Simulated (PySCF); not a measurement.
# CGdO3 (Gd(CO3)+): the cost of one run

Method: BP86, Gd lcecp-1-SVP with ECP53, O def2-SVP, C def2-SVP; scalar-relativistic core potentials, no spin–orbit coupling; program: PySCF 2.14.0.

3 further runs of the same task are left out: 2 for a known fault of the program, 1 that didn't finish.

### 1 The starting structure

5 atoms, charge 1, spin multiplicity 1.

Bond lengths: Gd1–O2 2.472 Å, Gd1–O3 2.472 Å, Gd1–C4 2.894 Å, O2–C4 1.293 Å, O3–C4 1.293 Å, C4–O5 1.250 Å. Angles: O2–Gd1–O3 52.8°, O2–Gd1–C4 26.4°, O3–Gd1–C4 26.4°, Gd1–O2–C4 95.3°, Gd1–O3–C4 95.3°, Gd1–C4–O2 58.3°, Gd1–C4–O3 58.3°, Gd1–C4–O5 180.0°, O2–C4–O3 116.6°, O2–C4–O5 121.7°, O3–C4–O5 121.7°.

As a file:

```xyz
5
CGdO3
Gd    0.00000    0.00000    0.00000
O     1.10000    0.00000    2.21430
O    -1.10000    0.00000    2.21430
C     0.00000    0.00000    2.89430
O     0.00000    0.00000    4.14430
```

Formal oxidation states: Gd +3. Each metal's 7 4f electrons lie in its core potential, so multiplicities, spins and levels count the valence alone.

### 2 SCF at the start, singlet

The input, run.py (the lines that set the calculation):

```python
mol = gto.M(atom='''
Gd     0.00000     0.00000     0.00000
O      1.10000     0.00000     2.21430
O     -1.10000     0.00000     2.21430
C      0.00000     0.00000     2.89430
O      0.00000     0.00000     4.14430''',
    basis={'Gd': 'lcecp-1-SVP', 'O': 'def2-SVP', 'C': 'def2-SVP'},
    ecp={'Gd': 'lcecp-1-SVP'},
    charge=1, spin=0)
mf = dft.RKS(mol, xc='B88,P86')
mf.grids.atom_grid = (50, 194)  # f atoms: unpruned, at least (60, 302)
mf = mf.density_fit()  # fitting sets: Gd AutoAux, O def2-universal-JKFIT, C def2-universal-JKFIT
mf.conv_tol = 1e-08; mf.max_cycle = 55
mf.kernel(dm0)  # dm0: free metal ions and neutral atoms
```

Started as:

```
> OMP_NUM_THREADS=2 python run.py
```

**Question.** How long does this run take on 2 threads of Intel Xeon 6975P-C (Granite Rapids), shared host, and how much memory does it need?

About 3.6 s, with a peak of 0.43 GiB.
